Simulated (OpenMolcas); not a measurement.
# A workflow on CH6AlNO (SMILES [CH3][Al]([NH2])[OH])

Wanted: a series of 12 runs (HF/ANO-L-MB, CASSCF(2,2)/ANO-L-VDZP, PC-NEVPT2(2,2)/ANO-L-VDZP, MC-PDFT[tPBE](2,2)/ANO-L-VDZP, CASPT2(2,2)/ANO-L-VDZP, CASPT2[IPEA 0](2,2)/ANO-L-VDZP, MC-PDFT[trevPBE](2,2)/ANO-L-VDZP) of CH6AlNO. 

Program for the calculation: OpenMolcas 26.06.

## 1. Starting point

The species is CH6AlNO (10 atoms), meant as a singlet with charge 0. SMILES: `[CH3][Al]([NH2])[OH]`. The coordinates come from a PBE0-D4/def2-TZVP relaxation. This is one conformer, not always the lowest.

Bond lengths: C1–Al2 1.941 Å, Al2–N3 1.771 Å, Al2–O4 1.701 Å, C1–H5 1.094 Å, C1–H6 1.094 Å, C1–H7 1.093 Å, N3–H8 1.007 Å, N3–H9 1.006 Å, O4–H10 0.955 Å. Some angles: C1–Al2–N3 121.8°, C1–Al2–O4 118.1°, N3–Al2–O4 120.1°, Al2–C1–H5 111.0°, Al2–C1–H6 110.9°, Al2–C1–H7 112.4°, Al2–N3–H8 123.8°, Al2–N3–H9 126.3°, Al2–O4–H10 124.7°, H5–C1–H6 106.7°.

## 2. The energy at HF/ANO-L-MB (run 1)

File step1.inp:

```
&GATEWAY
 COORD
 10
 bohr
 C     -2.37406293     2.00197586    -0.15098912
 Al     0.68049038    -0.02229877    -0.29082885
 N      0.94013875    -2.93550056     1.33565842
 O      3.14790578     1.07997848    -2.03032175
 H     -3.07609619     2.41299129    -2.05091976
 H     -2.01199140     3.82404979     0.75570148
 H     -3.88905636     1.06882910     0.89705299
 H     -0.45315632    -3.68647772     2.39201533
 H      2.45910061    -4.07991870     1.35965795
 H      4.73357497     0.23942830    -2.21116854
 BASIS = ANO-L-MB
 GROUP = NoSym

&SEWARD

&SCF
 PRORBITALS = 1

&LOCALISATION
 OCCUPIED
 FREEZE
 PIPEK-MEZEY

&LOCALISATION
 FILEORB = $Project.LocOrb
 VIRTUAL
 PIPEK-MEZEY
```

Run with:

```sh
$ export MOLCAS_MEM=1860
$ pymolcas step1.inp > step1.log
```

What it wrote, cut to the lines that bear on the results:

```text
--- Start Module: gateway ---
[...]
--- Stop Module: gateway /rc=_RC_ALL_IS_WELL_ ---
[...]
      Basis functions           30
[...]
       Convergence after  10 Iterations
[...]
::    Total SCF energy                               -412.4389509808
[...]
      Total spin, S                                     0.0000000000
[...]
      Total electronic charge=   40.000000
      Total            charge=   -0.000000
[...]
      Dipole Moment (debye):
      Origin of the operator (angstrom)=    0.3606   -0.0045   -0.1571
                   X=  7.8462E-01               Y= -1.9009E+00               Z=  7.9962E-01           Total=  2.2065E+00
      Quadrupole Moment (debye*angstrom):
[...]
--- Start Module: localisation ---
[...]
--- Stop Module: localisation /rc=_RC_ALL_IS_WELL_ ---
--- Start Module: localisation ---
[...]
--- Stop Module: localisation /rc=_RC_ALL_IS_WELL_ ---
[...]
```

Run time: 5.4 s. Hardware: 1 thread of Intel Xeon Platinum 8259CL at 2.50GHz (Skylake/Cascade Lake), shared host; peak memory 0.37 GiB.

## 3. The vertical excitations at CASSCF(2,2)/ANO-L-VDZP (RICD fitting, 3 states averaged) (run 2)

File step2.input:

```
* CH6AlNO CASSCF
>>> EXPORT MOLCAS_PRINT=2

&GATEWAY
 Coord
 10
 bohr
 C     -2.37406293     2.00197586    -0.15098912
 Al     0.68049038    -0.02229877    -0.29082885
 N      0.94013875    -2.93550056     1.33565842
 O      3.14790578     1.07997848    -2.03032175
 H     -3.07609619     2.41299129    -2.05091976
 H     -2.01199140     3.82404979     0.75570148
 H     -3.88905636     1.06882910     0.89705299
 H     -0.45315632    -3.68647772     2.39201533
 H      2.45910061    -4.07991870     1.35965795
 H      4.73357497     0.23942830    -2.21116854
 Basis=ANO-L-MB
 Group=NoSym

&SEWARD

&RASSCF
 FileOrb=$CurrDir/step1.LocOrb
 Alter=2
 1 13 20
 1 21 30
 Spin=1
 Nactel=2 0 0
 Inactive=19
 Ras2=2
 CIRoot=3 3 1
 OrbListing=Nothing
>>> COPY $Project.RunFile RUNFIL1
>>> COPY $Project.RasOrb INPORB

&GATEWAY
 Coord
 10
 bohr
 C     -2.37406293     2.00197586    -0.15098912
 Al     0.68049038    -0.02229877    -0.29082885
 N      0.94013875    -2.93550056     1.33565842
 O      3.14790578     1.07997848    -2.03032175
 H     -3.07609619     2.41299129    -2.05091976
 H     -2.01199140     3.82404979     0.75570148
 H     -3.88905636     1.06882910     0.89705299
 H     -0.45315632    -3.68647772     2.39201533
 H      2.45910061    -4.07991870     1.35965795
 H      4.73357497     0.23942830    -2.21116854
 Basis=ANO-L-VDZP
 Group=NoSym
 RICD

&SEWARD
>>> COPY $Project.RunFile RUNFIL2

&EXPBAS

&RASSCF
 FileOrb=$Project.ExpOrb
 Spin=1
 Nactel=2 0 0
 Inactive=19
 Ras2=2
 CIRoot=3 3 1
 OrbListing=Nothing
```

Run with:

```sh
$ export MOLCAS_MEM=1860
$ pymolcas step2.input > step2.log
```

What it wrote, cut to the lines that bear on the results:

```text
--- Start Module: gateway ---
[...]
      Basis functions           30
[...]
      Number of active orbitals                  2
[...]
      Spin quantum number                      0.0
[...]
      Active orbitals                            2
[...]
      Number of CSFs                             3
[...]
      Number of root(s) required                 3
[...]
      Convergence after 67 iterations
[...]
      printout of CI-coefficients larger than  0.05 for root  1
      energy=    -412.427233
      conf/sym  11     Coeff  Weight
             1  20   0.80730 0.65173
             2  ud  -0.56639 0.32080
             3  02   0.16573 0.02747
[...]
      Natural orbitals and occupation numbers for root  1
      sym 1:   1.998583   0.001417
      Natural orbitals and occupation numbers for root  2
      sym 1:   1.132367   0.867633
      Natural orbitals and occupation numbers for root  3
      sym 1:   0.000987   1.999013
      ************************************************************************************************************************
      *                                                    Final results                                                     *
[...]
::    RASSCF root number  1 Total energy:   -412.42723287
::    RASSCF root number  2 Total energy:   -412.10114363
::    RASSCF root number  3 Total energy:   -411.68430959
[...]
      Basis functions           90
[...]
--- Start Module: expbas ---
[...]
      Convergence after 55 iterations
[...]
      Natural orbitals and occupation numbers for root  1
      sym 1:   1.999007   0.000993
      Natural orbitals and occupation numbers for root  2
      sym 1:   1.000158   0.999842
      Natural orbitals and occupation numbers for root  3
      sym 1:   0.000993   1.999007
      ************************************************************************************************************************
      *                                                    Final results                                                     *
[...]
::    RASSCF root number  1 Total energy:   -412.72436400
::    RASSCF root number  2 Total energy:   -412.52441952
::    RASSCF root number  3 Total energy:   -412.14000697
[...]
      Dipole Moment (debye):
      Origin of the operator (angstrom)=    0.3606   -0.0045   -0.1571
                   X= -9.8418E-01               Y=  8.8660E-01               Z= -9.2708E-02           Total=  1.3279E+00
      Quadrupole Moment (debye*angstrom):
[...]
```

Run time: 29 s. Hardware: 1 thread of Intel Xeon Platinum 8259CL at 2.50GHz (Skylake/Cascade Lake), shared host; peak memory 0.37 GiB.

The roots found:

```tsv
excited state	energy (eV)
1	5.441
2	15.901
```

Runs 3 to 8 aren't shown in full; the table further down has their settings and results.

[end of part 1 of 2]
